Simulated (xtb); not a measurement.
# NbHO2F2 (SMILES [O]=[Nb]([OH])([F])[F]): levels of theory compared

Aim: a comparison of 3 runs (GFN-FF, GFN2-xTB, GFN1-xTB) of NbHO2F2. 

The calculation is run with xtb 6.7.1.

4 further runs of the same task are left out: 2 that didn't finish, 2 set aside as unsound or not needed.

## (1) Starting point

The species is NbHO2F2 (6 atoms), meant as a singlet with charge 0. SMILES: `[O]=[Nb]([OH])([F])[F]`. The shape was relaxed beforehand at GFN2-xTB. This is one conformer, not always the lowest.

Bond lengths: O1–Nb2 1.691 Å, Nb2–O3 1.779 Å, Nb2–F4 1.830 Å, Nb2–F5 1.830 Å, O3–H6 0.966 Å. Angles: O1–Nb2–O3 109.3°, O1–Nb2–F4 105.5°, O1–Nb2–F5 105.5°, O3–Nb2–F4 114.2°, O3–Nb2–F5 114.2°, F4–Nb2–F5 107.5°, Nb2–O3–H6 164.2°.

## (2) Energy and forces at GFN-FF (run 1)

detailed.inp

```
$chrg 0
$spin 0
$end
```

mol.coord

```
$coord
     -3.091213994663      0.107731396639      1.470310859896  o
     -0.546828158957      0.274628228513     -0.455076286428  nb
      2.143193199996     -0.947423641212      1.148876005001  o
     -1.420199102523     -1.488017593683     -3.299422129348  f
     -0.274089656568      3.605824212921     -1.340664309390  f
      3.268695182562     -1.673685075154      2.388668623585  h
$end
```

Command:

```sh
$ xtb mol.coord -I detailed.inp --grad --gfnff --parallel 1 | tee run.log
```

The program printed:

```text
* xtb version 6.7.1
[...]
         ::                     SUMMARY                     ::
         :::::::::::::::::::::::::::::::::::::::::::::::::::::
         :: total energy              -0.865338864372 Eh    ::
         :: gradient norm              0.032518018763 Eh/a0 ::
         ::.................................................::
         :: bond energy               -0.591529054431 Eh    ::
         :: angle energy               0.000567285199 Eh    ::
         :: torsion energy             0.001445114759 Eh    ::
         :: repulsion energy           0.033740258967 Eh    ::
         :: electrostat energy        -0.307616876595 Eh    ::
         :: dispersion energy         -0.001950315207 Eh    ::
         :: HB energy                  0.000000000000 Eh    ::
         :: XB energy                  0.000000000000 Eh    ::
         :: bonded atm energy          0.000004722935 Eh    ::
         :: external energy            0.000000000000 Eh    ::
         :: add. restraining           0.000000000000 Eh    ::
         :: total charge               0.000000000000 e     ::
[...]
molecular dipole:
                 x           y           z       tot (Debye)
 q only:        1.353      -0.495       0.499       3.876
           -------------------------------------------------
          | TOTAL ENERGY               -0.865338864372 Eh   |
          | GRADIENT NORM               0.032518018763 Eh/α |
           -------------------------------------------------
########################################################################
[WARNING] Runtime exception occurred
-1- gfnff_setup: Could not read topology file.
########################################################################
[...]
```

Standard error:

```text
normal termination of xtb
```

Wall time 0.021 s (1 thread of Intel Xeon Platinum 8375C at 2.90GHz (Ice Lake), shared host).

## (3) Energy and forces at GFN2-xTB (run 2)

xtb.inp

```
$chrg 0
$spin 0
$end
```

struc.tmol

```
$coord
     -3.091213994663      0.107731396639      1.470310859896  o
     -0.546828158957      0.274628228513     -0.455076286428  nb
      2.143193199996     -0.947423641212      1.148876005001  o
     -1.420199102523     -1.488017593683     -3.299422129348  f
     -0.274089656568      3.605824212921     -1.340664309390  f
      3.268695182562     -1.673685075154      2.388668623585  h
$end
```

Command:

```sh
$ xtb struc.tmol --grad --gfn2 --json -I xtb.inp | tee run.log
```

The program printed:

```text
* xtb version 6.7.1
[...]
          :  # basis functions                  27          :
[...]
          :  # electrons                        32          :
[...]
          :  Hamiltonian                  GFN2-xTB          :
[...]
          :  net charge                          0          :
          :  unpaired electrons                  0          :
[...]
   *** convergence criteria satisfied after 30 iterations ***
[...]
         ::                     SUMMARY                     ::
         :::::::::::::::::::::::::::::::::::::::::::::::::::::
         :: total energy             -20.063258729304 Eh    ::
         :: gradient norm              0.000450363237 Eh/a0 ::
         :: HOMO-LUMO gap              4.276730146252 eV    ::
         ::.................................................::
         :: SCC energy               -20.123936652836 Eh    ::
         :: -> isotropic ES            0.069560274225 Eh    ::
         :: -> anisotropic ES          0.002306266401 Eh    ::
         :: -> anisotropic XC         -0.003730251733 Eh    ::
         :: -> dispersion             -0.002977484348 Eh    ::
         :: repulsion energy           0.060677923532 Eh    ::
         :: add. restraining           0.000000000000 Eh    ::
         :: total charge               0.000000000000 e     ::
         :::::::::::::::::::::::::::::::::::::::::::::::::::::
[...]
        16        2.0000           -0.4997320             -13.5984 (HOMO)
        17                         -0.3425651              -9.3217 (LUMO)
[...]
     #   Z          covCN         q      C6AA      α(0)
     1   8 o        0.734    -0.232    18.648     5.787
     2  41 nb       2.815     0.550   348.026    39.477
     3   8 o        1.539    -0.329    19.607     5.973
     4   9 f        0.671    -0.183    11.076     3.929
     5   9 f        0.671    -0.182    11.075     3.928
     6   1 h        0.809     0.377     0.528     1.141
[...]
molecular dipole:
                 x           y           z       tot (Debye)
 q only:        1.255      -0.580       0.778
   full:        2.154      -0.500       0.045       5.623
molecular quadrupole (traceless):
[...]
          | TOTAL ENERGY              -20.063258729304 Eh   |
          | GRADIENT NORM               0.000450363237 Eh/α |
          | HOMO-LUMO GAP               4.276730146252 eV   |
           -------------------------------------------------
[...]
```

Standard error:

```text
normal termination of xtb
```

Run time: 0.034 s. Hardware: 1 thread of Intel Xeon Platinum 8375C at 2.90GHz (Ice Lake), shared host.

## (4) Energy and forces at GFN1-xTB (run 3)

.CHRG

```
0
```

.UHF

```
0
```

coord

```
$coord
     -3.091213994663      0.107731396639      1.470310859896  o
     -0.546828158957      0.274628228513     -0.455076286428  nb
      2.143193199996     -0.947423641212      1.148876005001  o
     -1.420199102523     -1.488017593683     -3.299422129348  f
     -0.274089656568      3.605824212921     -1.340664309390  f
      3.268695182562     -1.673685075154      2.388668623585  h
$end
```

Command:

```sh
$ xtb --grad --gfn1 --json --parallel 1 -- coord > out.txt 2> xtb.err
```

The program printed:

```text
* xtb version 6.7.1
[...]
[WARNING] Please study the warnings concerning your input carefully
-1- prog_main_parseArguments: The use of '--gfn1' is discouraged, please use '--gfn 1' next time
########################################################################
[...]
          :  # basis functions                  28          :
[...]
          :  # electrons                        32          :
[...]
          :  Hamiltonian                  GFN1-xTB          :
[...]
          :  net charge                          0          :
          :  unpaired electrons                  0          :
[...]
   *** convergence criteria satisfied after 10 iterations ***
[...]
         ::                     SUMMARY                     ::
         :::::::::::::::::::::::::::::::::::::::::::::::::::::
         :: total energy             -22.240263531882 Eh    ::
         :: gradient norm              0.037278509809 Eh/a0 ::
         :: HOMO-LUMO gap              3.960543347290 eV    ::
         ::.................................................::
         :: SCC energy               -22.314866348876 Eh    ::
         :: -> electrostatic           0.189870383722 Eh    ::
         :: repulsion energy           0.076035794215 Eh    ::
         :: dispersion energy         -0.001432977221 Eh    ::
         :: halogen bond corr.         0.000000000000 Eh    ::
         :: add. restraining           0.000000000000 Eh    ::
         :: total charge              -0.000000000000 e     ::
         :::::::::::::::::::::::::::::::::::::::::::::::::::::
[...]
        16        2.0000           -0.4689693             -12.7613 (HOMO)
        17                         -0.3234220              -8.8008 (LUMO)
[...]
     #   Z sym  total        # sym  WBO       # sym  WBO       # sym  WBO
 ---------------------------------------------------------------------------
     1   8 o    2.301 --     2 nb   2.152
     2  41 nb   5.185 --     1 o    2.152     3 o    1.117     5 f    0.939
                             4 f    0.939
     3   8 o    2.034 --     2 nb   1.117     6 h    0.818
     4   9 f    1.033 --     2 nb   0.939
     5   9 f    1.033 --     2 nb   0.939
     6   1 h    0.866 --     3 o    0.818
 ---------------------------------------------------------------------------
[...]
          | TOTAL ENERGY              -22.240263531882 Eh   |
          | GRADIENT NORM               0.037278509809 Eh/α |
          | HOMO-LUMO GAP               3.960543347290 eV   |
           -------------------------------------------------
[...]
```

Standard error:

```text
normal termination of xtb
```

It took 0.025 s on 1 thread of Intel Xeon Platinum 8375C at 2.90GHz (Ice Lake), shared host.

## (5) Overview of the runs

| run | level | energy (Eh) | dipole moment (D) | dispersion energy (kJ/mol) | largest force (eV/Å) | wall time |
| --- | --- | --- | --- | --- | --- | --- |
| 1 | GFN-FF | -0.865339 | 3.88 | -5.12 | 0.986 | 0.021 s |
| 2 | GFN2-xTB | -20.063259 | 5.62 | -7.82 | 0.014 | 0.034 s |
| 3 | GFN1-xTB | -22.240264 | 5.57 | -3.76 | 1.198 | 0.025 s |

## (6) What came out

| quantity | value |
| --- | --- |
| run 3: total energy | -22.24026 Eh |
| run 3: dipole moment | 5.57 D |
| run 3: HOMO energy | -12.76 eV |
| run 3: LUMO energy | -8.80 eV |
| run 3: HOMO–LUMO gap | 3.96 eV |
| run 3: dispersion energy | -3.76 kJ/mol |
| run 3: largest force on an atom | 1.198 eV/Å |

The dipole moment (its size) runs from 3.88 D (GFN-FF) to 5.62 D (GFN2-xTB). Force-field and semi-empirical energies have zeros of their own, so their totals don't compare. All runs together took 0.08 s, the longest 0.034 s.
